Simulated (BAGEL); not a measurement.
# HF/STO-3G (density fitting with cc-pvqz-jkfit) run of BBrF2 (SMILES FB(F)Br)

What is the energy change on altering one bond length of BBrF2 at HF/STO-3G (density fitting with cc-pvqz-jkfit)? 

Program for the calculation: BAGEL 1.2.2.

6 further runs of the same task are left out: 6 that didn't finish. Runs told in other sessions of the task aren't counted.

## Step 1: Starting point

BBrF2 has 4 atoms, charge 0, and is taken as a singlet. As SMILES, `FB(F)Br`. The coordinates come from a PBE0-D4/def2-TZVP relaxation.

Bond lengths: F1–B2 1.309 Å, B2–F3 1.309 Å, B2–Br4 1.903 Å. Angles: F1–B2–F3 119.2°, F1–B2–Br4 120.4°, F3–B2–Br4 120.4°.

## Step 2: The energy at HF/STO-3G (density fitting with cc-pvqz-jkfit)

The input, input.json:

```json
{ "bagel" : [

{
  "title" : "molecule",
  "basis" : "sto-3g",
  "df_basis" : "cc-pvqz-jkfit",
  "angstrom" : true,
  "geometry" : [
    { "atom" : "F", "xyz" : [   -0.215650,   -1.366490,   -0.109870 ] },
    { "atom" : "B", "xyz" : [   -0.127940,   -0.063330,   -0.022770 ] },
    { "atom" : "F", "xyz" : [   -1.212420,    0.659630,   -0.144250 ] },
    { "atom" : "Br", "xyz" : [    1.556010,    0.770190,    0.276890 ] }
  ]
},
{ "title" : "hf" },
{ "title" : "print", "file" : "orbitals.molden", "orbitals" : true }

]}
```

The run is started by

```console
$ BAGEL_NUM_THREADS=1 BAGEL input.json > input.out
```

The program printed:

```text
* using 1 threads per process

  ===============================================================
  ===============================================================

  *** Geometry ***

  { "atom" : "F", "xyz" : [     -0.407519,     -2.582292,     -0.207624 ] },
  { "atom" : "B", "xyz" : [     -0.241772,     -0.119676,     -0.043029 ] },
  { "atom" : "F", "xyz" : [     -2.291142,      1.246520,     -0.272593 ] },
  { "atom" : "Br", "xyz" : [      2.940433,      1.455448,      0.523246 ] },

  Number of auxiliary basis functions:      536

  Since a DF basis is specified, we compute 2- and 3-index integrals:
    o Being stored without compression. Storage requirement is 0.005 GB

  Number of basis functions:       33
  Number of electrons      :       58

    * METHOD: MOLECULE                             0.15

  *** RHF ***

  === Nuclear Repulsion ===
   222.9949400537

      * DIIS with orbital gradients will be used.

  === RHF iteration (sto-3g) ===
      0      -2765.16160671          0.01802414           0.02
      1      -2765.26570815          0.00484657           0.02
      2      -2765.27228200          0.00053338           0.02
      3      -2765.27244303          0.00005661           0.02
      4      -2765.27244567          0.00001314           0.02
      5      -2765.27244581          0.00000186           0.02
      6      -2765.27244582          0.00000043           0.02
      7      -2765.27244582          0.00000006           0.02
      8      -2765.27244582          0.00000001           0.02
    * SCF iteration converged.

    * Permanent dipole moment:
           (    0.341584,     0.169088,     0.060791) a.u.

    * METHOD: HF                                   0.25

    * METHOD: PRINT                                0.00

  ===============================================================
```

Wall time 0.54 s (1 thread of Intel Xeon 6975P-C (Granite Rapids), shared host); peak memory 0.083 GiB.

## Step 3: The distorted shape

The input, calc.json:

```json
{ "bagel": [

{
  "title": "molecule",
  "basis": "sto-3g",
  "df_basis": "cc-pvqz-jkfit",
  "angstrom": true,
  "geometry": [
    { "atom": "F", "xyz": [   -1.562769,   -2.033286,   -0.349591 ] },
    { "atom": "B", "xyz": [   -1.475059,   -0.730126,   -0.262491 ] },
    { "atom": "F", "xyz": [   -2.559539,   -0.007166,   -0.383971 ] },
    { "atom": "Br", "xyz": [    1.556010,    0.770190,    0.276890 ] }
  ]
},
{ "title": "hf" },
{ "title": "print", "file": "orbitals.molden", "orbitals": true }

]}
```

The run is started by

```console
$ BAGEL_NUM_THREADS=1 BAGEL calc.json > calc.out
```

The program printed:

```text
* using 1 threads per process

  ===============================================================
  ===============================================================

  *** Geometry ***

  { "atom" : "F", "xyz" : [     -2.953205,     -3.842354,     -0.660631 ] },
  { "atom" : "B", "xyz" : [     -2.787458,     -1.379738,     -0.496036 ] },
  { "atom" : "F", "xyz" : [     -4.836828,     -0.013542,     -0.725600 ] },
  { "atom" : "Br", "xyz" : [      2.940433,      1.455448,      0.523246 ] },

  Number of auxiliary basis functions:      536

  Since a DF basis is specified, we compute 2- and 3-index integrals:
    o Being stored without compression. Storage requirement is 0.005 GB

  Number of basis functions:       33
  Number of electrons      :       58

    * METHOD: MOLECULE                             0.14

  *** RHF ***

  === Nuclear Repulsion ===
   161.0285575528

      * DIIS with orbital gradients will be used.

  === RHF iteration (sto-3g) ===
      0      -2764.81179000          0.01884802           0.02
      1      -2764.78490351          0.01869498           0.02
      2      -2764.99637646          0.00357710           0.02
      3      -2765.00870703          0.00046826           0.02
      4      -2765.00881855          0.00008468           0.02
      5      -2765.00882316          0.00002461           0.02
      6      -2765.00882360          0.00000551           0.02
      7      -2765.00882362          0.00000099           0.02
      8      -2765.00882362          0.00000012           0.02
      9      -2765.00882362          0.00000003           0.02
     10      -2765.00882362          0.00000001           0.02
    * SCF iteration converged.

    * Permanent dipole moment:
           (    1.854134,     0.917767,     0.329948) a.u.

    * METHOD: HF                                   0.29

    * METHOD: PRINT                                0.00

  ===============================================================
```

Run time: 0.58 s. Hardware: 1 thread of Intel Xeon 6975P-C (Granite Rapids), shared host; peak memory 0.083 GiB.

## Step 4: Summary of results

At HF/STO-3G (density fitting with cc-pvqz-jkfit):

```
                                                          quantity           value
                                         first shape: total energy  -2765.27245 Eh
                                        first shape: dipole moment          0.98 D
                                          first shape: HOMO energy        -9.07 eV
                                          first shape: LUMO energy         7.77 eV
                                        first shape: HOMO–LUMO gap        16.85 eV
                                     distorted shape: total energy  -2765.00882 Eh
                                    distorted shape: dipole moment          5.32 D
                                      distorted shape: HOMO energy        -5.45 eV
                                      distorted shape: LUMO energy         1.09 eV
                                    distorted shape: HOMO–LUMO gap         6.54 eV
energy change with the B2–Br4 bond stretched from 1.903 to 3.425 Å        7.174 eV
```

In words: With the B2–Br4 bond stretched from 1.903 to 3.425 Å the energy rises by 7.17 eV (692 kJ/mol). The first shape isn't relaxed at this level, so the change isn't measured from a minimum. A restricted reference can't describe the breaking bond well at this length. The minimal basis adds a large error of its own.
